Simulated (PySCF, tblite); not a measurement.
# C₂H₅Cl₃Si: Lewis adducts, NMR shifts, part 3 of 3

tblite 0.8.0 and PySCF 2.14.0. Atoms count from 0.

### 17 Lewis adducts: wB97X-D3(BJ)/ma-def2-SVP

This step combines the energies above: geometries from PBE0-D3(BJ)/ma-def2-SVP, zero-point and thermal terms from GFN2-xTB.

Job settings and geometry (Å):

```
{"job": {"kind": "la", "atoms": [2], "partners": ["H-", "F-", "CH3-", "Me2O"], "geom": {"xc": "PBE0", "basis": "ma-def2-SVP", "d3": "d3bj", "grid": 1}, "level": {"xc": "wB97X", "basis": "ma-def2-SVP", "d3": "d3bj", "solvents": ["dichloromethane"]}}, "charge": 0, "multiplicity": 1}
C     -1.340376     0.095329     0.619576
C     -0.399383    -0.353847    -0.494877
Si     1.368998     0.166654    -0.279462
Cl     1.524606     2.219204    -0.170230
Cl     2.166941    -0.615492     1.452406
Cl     2.523875    -0.479087    -1.858859
H     -2.362803    -0.265814     0.433319
H     -1.023802    -0.294412     1.598674
H     -1.383462     1.192149     0.694805
H     -0.720780     0.038610    -1.475142
H     -0.386244    -1.453200    -0.591901
```

Output (the driver's rows laid out field by field):

```text
Lewis adducts, wB97X-D3(BJ)/ma-def2-SVP // PBE0-D3(BJ)/ma-def2-SVP

row 1
  formula                 C2H6Cl3Si
  charge                  -1
  multiplicity            1
  smiles                  CC[SiH-](Cl)(Cl)Cl
  kept                    yes
  pieces                  1
  point_group             C1
  partner                 H-
  start_atom              2
  bound_to                2 Si 1.481
  nearest                 2 Si 1.481
  parent_bonds_kept       yes
  electronic              314.79
  enthalpy                299.44
  free_energy             270.71
  solution                dichloromethane 183.91
  partner_charge          -0.136

row 2
  formula                 C2H5Cl3FSi
  charge                  -1
  multiplicity            1
  smiles                  CC[Si-](F)(Cl)(Cl)Cl
  kept                    yes
  pieces                  1
  point_group             C1
  partner                 F-
  start_atom              2
  bound_to                2 Si 1.704
  nearest                 2 Si 1.704
  parent_bonds_kept       yes
  electronic              289.57
  enthalpy                286.93
  free_energy             250.59
  solution                dichloromethane 130.84
  partner_charge          -0.609
```

It took 3.2 min on 1 thread of Arm Neoverse V2, shared host; peak memory 0.29 GiB.

Some single points behind these values are not shown above.

Energy given off on binding (kJ/mol, gas phase, 298 K for the thermal columns):

```tsv
partner	nearest atom	electronic	enthalpy	free energy
H-	Si2, 1.48 Å	314.8	299.4	270.7
F-	Si2, 1.70 Å	289.6	286.9	250.6
```

Enthalpies in a continuum (kJ/mol, same sign): dichloromethane: H- 183.9, F- 130.8.

### 18 NMR shifts: GIAO PBE0/pcSseg-1

The job, as its differences from that of step 17:

```diff
@@ -1,2 +1,2 @@
-{"job": {"kind": "la", "atoms": [2], "partners": ["H-", "F-", "CH3-", "Me2O"], "geom": {"xc": "PBE0", "basis": "ma-def2-SVP", "d3": "d3bj", "grid": 1}, "level": {"xc": "wB97X", "basis": "ma-def2-SVP", "d3": "d3bj", "solvents": ["dichloromethane"]}}, "charge": 0, "multiplicity": 1}
+{"job": {"kind": "nmr", "xc": "PBE0", "basis": "pcSseg-1", "pop": false}, "charge": 0, "multiplicity": 1}
 C     -1.340376     0.095329     0.619576
```

Level: GIAO PBE0/pcSseg-1 NMR shielding, non-relativistic, gas phase.

What it wrote:

```text
coarse grid: 11768 points
cycle   1  E = -1748.6440727915  dE =  5.056e-01  |g| = 4.758e-01  |ddm| = 3.010e+00
cycle   2  E = -1748.6174122567  dE =  2.666e-02  |g| = 5.939e-01  |ddm| = 1.137e+00
cycle   3  E = -1748.7053748561  dE = -8.796e-02  |g| = 4.393e-02  |ddm| = 6.560e-01
cycle   4  E = -1748.7057668075  dE = -3.920e-04  |g| = 1.998e-02  |ddm| = 6.139e-02
cycle   5  E = -1748.7058658493  dE = -9.904e-05  |g| = 5.623e-03  |ddm| = 2.472e-02
cycle   6  E = -1748.7058737109  dE = -7.862e-06  |g| = 1.335e-03  |ddm| = 6.659e-03
final grid: 96440 points
cycle   7  E = -1748.7370527084  dE = -2.881e-05  |g| = 7.571e-03  |ddm| = 1.705e-02
cycle   8  E = -1748.7370469178  dE =  5.791e-06  |g| = 8.476e-03  |ddm| = 1.264e-02
cycle   9  E = -1748.7370651263  dE = -1.821e-05  |g| = 8.354e-04  |ddm| = 7.334e-03
cycle  10  E = -1748.7370652430  dE = -1.167e-07  |g| = 1.854e-04  |ddm| = 8.849e-04
cycle  11  E = -1748.7370652512  dE = -8.222e-09  |g| = 4.425e-05  |ddm| = 2.304e-04
cycle  12  E = -1748.7370652517  dE = -4.775e-10  |g| = 1.000e-05  |ddm| = 5.701e-05
converged SCF energy = -1748.7370652517

GIAO shielding tensors (ppm)
atom      isotropic    diamagn.    paramagn.     s11        s22        s33       span
  0 C      177.302     246.656     -69.354    171.970    172.625    187.309     15.339
  1 C      163.236     254.320     -91.084    154.413    158.876    176.419     22.006
  2 Si     306.668     874.705    -568.037    289.945    291.605    338.454     48.509
  3 Cl     819.976    1147.665    -327.689    687.056    796.154    976.719    289.663
  4 Cl     820.006    1147.692    -327.686    687.430    795.054    977.533    290.103
  5 Cl     804.089    1146.785    -342.696    683.487    758.351    970.431    286.945
  6 H       30.052      28.366       1.687     24.699     26.991     38.466     13.767
  7 H       30.219      29.646       0.573     24.860     29.991     35.805     10.946
  8 H       30.203      29.598       0.606     24.857     29.896     35.857     11.000
  9 H       30.220      30.537      -0.317     25.515     29.541     35.603     10.088
 10 H       30.230      30.611      -0.381     25.549     29.532     35.607     10.058
```

Wall time 11 s (1 thread of Arm Neoverse V2, shared host); peak memory 0.94 GiB.

No reference compound was run at this level, so shieldings alone are listed. Atoms listed in one row are averaged.

```tsv
atoms	environment	σ (ppm)
C1	sp3 CH2 bonded to Si	163.2
C0	methyl carbon	177.3
H6, H7, H8	hydrogen on a methyl carbon	30.16
H9, H10	hydrogen on an sp3 CH2 bonded to Si	30.22
Si2	silicon bonded to C, 3 Cl	306.7
Cl3, Cl4, Cl5	chlorine bonded to Si	815
```

### 19 NMR shifts (C₂H₆Cl₃Si−): GIAO PBE0/pcSseg-1

Job settings and geometry (Å):

```
{"job": {"kind": "nmr", "xc": "PBE0", "basis": "pcSseg-1", "pop": false}, "charge": -1, "multiplicity": 1}
C     -1.140093     0.259538     0.748314
C     -0.346092    -0.267593    -0.443132
Si     1.487259     0.176532    -0.318879
Cl     1.128087     2.214889    -1.405347
Cl     1.892722    -1.695396     1.025475
Cl     2.695692    -0.565337    -1.889868
H     -2.207084    -0.013043     0.674706
H     -0.756428    -0.156850     1.693580
H     -1.083339     1.358393     0.809449
H     -0.728430     0.159202    -1.382866
H     -0.413021    -1.365084    -0.495731
H      2.170163     0.962803     0.733484
```

Level: GIAO PBE0/pcSseg-1 NMR shielding, non-relativistic, gas phase.

What it wrote:

```text
coarse grid: 12392 points
cycle   1  E = -1749.2646227192  dE =  8.870e-02  |g| = 5.364e-01  |ddm| = 2.946e+00
cycle   2  E = -1749.2628215526  dE =  1.801e-03  |g| = 5.941e-01  |ddm| = 1.340e+00
cycle   3  E = -1749.3480681308  dE = -8.525e-02  |g| = 5.055e-02  |ddm| = 6.575e-01
cycle   4  E = -1749.3486484769  dE = -5.803e-04  |g| = 2.378e-02  |ddm| = 8.906e-02
cycle   5  E = -1749.3487912410  dE = -1.428e-04  |g| = 3.086e-03  |ddm| = 2.908e-02
cycle   6  E = -1749.3487926309  dE = -1.390e-06  |g| = 2.100e-03  |ddm| = 5.481e-03
final grid: 101816 points
cycle   7  E = -1749.3803347753  dE = -2.931e-05  |g| = 8.373e-03  |ddm| = 1.875e-02
cycle   8  E = -1749.3803254159  dE =  9.359e-06  |g| = 9.844e-03  |ddm| = 1.609e-02
cycle   9  E = -1749.3803504494  dE = -2.503e-05  |g| = 9.474e-04  |ddm| = 9.480e-03
cycle  10  E = -1749.3803506058  dE = -1.563e-07  |g| = 1.906e-04  |ddm| = 1.071e-03
cycle  11  E = -1749.3803506147  dE = -8.880e-09  |g| = 4.118e-05  |ddm| = 2.417e-04
cycle  12  E = -1749.3803506150  dE = -3.888e-10  |g| = 1.134e-05  |ddm| = 5.427e-05
converged SCF energy = -1749.3803506150

GIAO shielding tensors (ppm)
atom      isotropic    diamagn.    paramagn.     s11        s22        s33       span
  0 C      175.551     245.816     -70.265    168.847    172.449    185.356     16.509
  1 C      148.819     249.771    -100.952    110.244    161.986    174.226     63.982
  2 Si     401.260     869.024    -467.764    261.513    410.724    531.545    270.032
  3 Cl     813.338    1148.935    -335.597    700.104    713.248   1026.663    326.558
  4 Cl     817.260    1149.120    -331.860    702.408    718.917   1030.455    328.047
  5 Cl     832.195    1146.987    -314.792    633.504    865.551    997.530    364.026
  6 H       30.567      28.738       1.829     25.650     27.574     38.477     12.827
  7 H       29.999      29.026       0.973     24.702     30.245     35.049     10.347
  8 H       30.105      28.981       1.125     24.964     30.018     35.334     10.370
  9 H       30.154      30.242      -0.088     26.884     29.671     33.908      7.024
 10 H       30.172      30.325      -0.153     27.131     29.585     33.801      6.670
 11 H       24.724      26.024      -1.300     18.077     27.859     28.235     10.158
```

It took 12 s on 1 thread of Arm Neoverse V2, shared host; peak memory 0.99 GiB.

No reference compound was run at this level, so shieldings alone are listed. Atoms listed in one row are averaged.

```tsv
atoms	environment	σ (ppm)
C1	sp3 CH2 bonded to Si	148.8
C0	methyl carbon	175.6
H11	hydrogen on a silicon bonded to C, 3 Cl	24.72
H9, H10	hydrogen on an sp3 CH2 bonded to Si	30.16
H6, H7, H8	hydrogen on a methyl carbon	30.22
Si2	silicon bonded to C, 3 Cl, H	401.3
Cl3, Cl4, Cl5	chlorine bonded to Si	821
```

### 20 NMR shifts (C₂H₅Cl₃FSi−): GIAO PBE0/pcSseg-1

Job settings and geometry (Å):

```
{"job": {"kind": "nmr", "xc": "PBE0", "basis": "pcSseg-1", "pop": false}, "charge": -1, "multiplicity": 1}
C     -1.370201     0.098951     0.439057
C     -0.381532    -0.394304    -0.611986
Si     1.328248     0.410387    -0.499989
Cl     1.639902     2.185458     0.659068
Cl     1.771003    -0.823606     1.405556
Cl     2.982910    -0.548337    -1.454772
H     -2.344378    -0.412913     0.350594
H     -0.980945    -0.085348     1.452113
H     -1.552942     1.181398     0.346174
H     -0.760045    -0.197472    -1.628152
H     -0.227923    -1.480199    -0.506714
F      1.101731     1.385840    -1.879231
```

With the program's defaults for keys left out, this is: GIAO PBE0/pcSseg-1 NMR shielding, non-relativistic, gas phase.

What it wrote:

```text
coarse grid: 12856 points
cycle   1  E = -1848.4246192093  dE =  3.151e-01  |g| = 7.492e-01  |ddm| = 3.058e+00
cycle   2  E = -1848.3614243194  dE =  6.319e-02  |g| = 1.037e+00  |ddm| = 1.526e+00
cycle   3  E = -1848.5424226578  dE = -1.810e-01  |g| = 1.144e-01  |ddm| = 8.180e-01
cycle   4  E = -1848.5450213171  dE = -2.599e-03  |g| = 3.234e-02  |ddm| = 1.267e-01
cycle   5  E = -1848.5451665624  dE = -1.452e-04  |g| = 9.769e-03  |ddm| = 2.906e-02
cycle   6  E = -1848.5451905396  dE = -2.398e-05  |g| = 1.973e-03  |ddm| = 1.217e-02
cycle   7  E = -1848.5451913570  dE = -8.174e-07  |g| = 3.131e-04  |ddm| = 1.951e-03
final grid: 108048 points
cycle   8  E = -1848.5878524921  dE = -3.632e-05  |g| = 6.839e-03  |ddm| = 1.868e-02
cycle   9  E = -1848.5878491369  dE =  3.355e-06  |g| = 7.031e-03  |ddm| = 1.102e-02
cycle  10  E = -1848.5878610210  dE = -1.188e-05  |g| = 1.108e-03  |ddm| = 6.510e-03
cycle  11  E = -1848.5878612506  dE = -2.296e-07  |g| = 2.487e-04  |ddm| = 1.072e-03
cycle  12  E = -1848.5878612610  dE = -1.044e-08  |g| = 5.474e-05  |ddm| = 2.106e-04
cycle  13  E = -1848.5878612615  dE = -4.879e-10  |g| = 1.614e-05  |ddm| = 5.716e-05
converged SCF energy = -1848.5878612615

GIAO shielding tensors (ppm)
atom      isotropic    diamagn.    paramagn.     s11        s22        s33       span
  0 C      174.026     245.622     -71.596    166.008    172.215    183.855     17.847
  1 C      156.217     250.779     -94.562    129.496    159.665    179.492     49.996
  2 Si     394.830     867.472    -472.642    260.639    449.294    474.558    213.919
  3 Cl     786.106    1147.773    -361.667    557.264    802.096    998.958    441.694
  4 Cl     717.659    1149.510    -431.852    490.140    644.507   1018.329    528.189
  5 Cl     780.992    1146.861    -365.869    569.950    770.889   1002.135    432.185
  6 H       30.662      28.871       1.791     25.482     27.802     38.702     13.220
  7 H       29.557      29.339       0.219     24.414     30.894     33.364      8.950
  8 H       30.356      29.570       0.785     25.525     29.685     35.857     10.333
  9 H       30.493      30.491       0.001     25.862     29.641     35.975     10.114
 10 H       30.525      30.575      -0.049     27.321     29.879     34.376      7.055
 11 F      211.482     474.531    -263.048    152.874    194.132    287.440    134.566
```

It took 15 s on 1 thread of Arm Neoverse V2, shared host; peak memory 1.1 GiB.

No reference compound was run at this level, so shieldings alone are listed. Atoms listed in one row are averaged.

```tsv
atoms	environment	σ (ppm)
C1	carbon bonded to C, Si, 2 H	156.2
C0	carbon bonded to C, 3 H	174.0
H6, H7, H8	hydrogen on a carbon bonded to C	30.19
H9, H10	hydrogen on a carbon bonded to C, Si	30.51
Si2	silicon bonded to C, 3 Cl, F	394.8
Cl3, Cl4, Cl5	chlorine bonded to Si	762
F11	fluorine bonded to Si	211.5
```

### 21 Spectra of the species

Job settings and geometry (Å):

```
{"job": {"kind": "la", "atoms": [2], "partners": ["H-", "F-", "CH3-", "Me2O"], "geom": {"xc": "PBE0", "basis": "ma-def2-SVP", "d3": "d3bj", "grid": 1}, "level": {"xc": "wB97X", "basis": "ma-def2-SVP", "d3": "d3bj", "solvents": ["dichloromethane"]}, "spectra": true}, "charge": 0, "multiplicity": 1}
C     -1.340376     0.095329     0.619576
C     -0.399383    -0.353847    -0.494877
Si     1.368998     0.166654    -0.279462
Cl     1.524606     2.219204    -0.170230
Cl     2.166941    -0.615492     1.452406
Cl     2.523875    -0.479087    -1.858859
H     -2.362803    -0.265814     0.433319
H     -1.023802    -0.294412     1.598674
H     -1.383462     1.192149     0.694805
H     -0.720780     0.038610    -1.475142
H     -0.386244    -1.453200    -0.591901
```

What it wrote:

```text
nmr CC[Si](Cl)(Cl)Cl +0: GIAO PBE0/pcSseg-1 NMR shielding, non-relativistic, gas phase
nmr CC[SiH-](Cl)(Cl)Cl -1: GIAO PBE0/pcSseg-1 NMR shielding, non-relativistic, gas phase
nmr CC[Si-](F)(Cl)(Cl)Cl -1: GIAO PBE0/pcSseg-1 NMR shielding, non-relativistic, gas phase
```

Wall time 39 s (1 thread of Arm Neoverse V2, shared host); peak memory 1.1 GiB.

This step only lists the spectra that were run on the species above.

### 22 Summary of results

This closing draws on all 3 parts.

```
                                                                      quantity                                                           value
                                     strongest single infrared mode (GFN2-xTB)                                             515 cm⁻¹, 92 km/mol
                                                  zero-point energy (GFN2-xTB)                                                   44.0 kcal/mol
                                          rotational constants (main isotopes)                                            1.42, 1.18, 1.08 GHz
                         binding enthalpy (−ΔH), H- (wB97X-D3(BJ)/ma-def2-SVP)                                                    299.4 kJ/mol
                         binding enthalpy (−ΔH), F- (wB97X-D3(BJ)/ma-def2-SVP)                                                    286.9 kJ/mol
shieldings of C, H, Si, Cl (PBE0/pcSseg-1, a mean where the table joins atoms)  C1 163.2, C0 177.3, H6 30.2, H9 30.2, Si2 306.7, Cl3 814.7 ppm
```

**Reading.** No mode is imaginary among the 27: a minimum at this level. The strongest single mode, at 515 cm⁻¹, moves mainly Si2. GFN2-xTB is a fitted tight-binding method: band positions and strengths are rough. Its intensities can rank the bands wrongly. Relaxing lowered the energy by 0.103 eV in 4 steps; the close pair that moved most is C1–Si2, from 1.908 to 1.856 Å (PBE0/ma-def2-SVP). At wB97X-D3(BJ)/ma-def2-SVP the binding enthalpy (−ΔH) runs from 286.9 kJ/mol (F-) to 299.4 kJ/mol (H-). At PBE0/pcSseg-1: The widest tensor belongs to Cl3, Cl4, Cl5: span 289 ppm, with a paramagnetic part of -333 ppm.
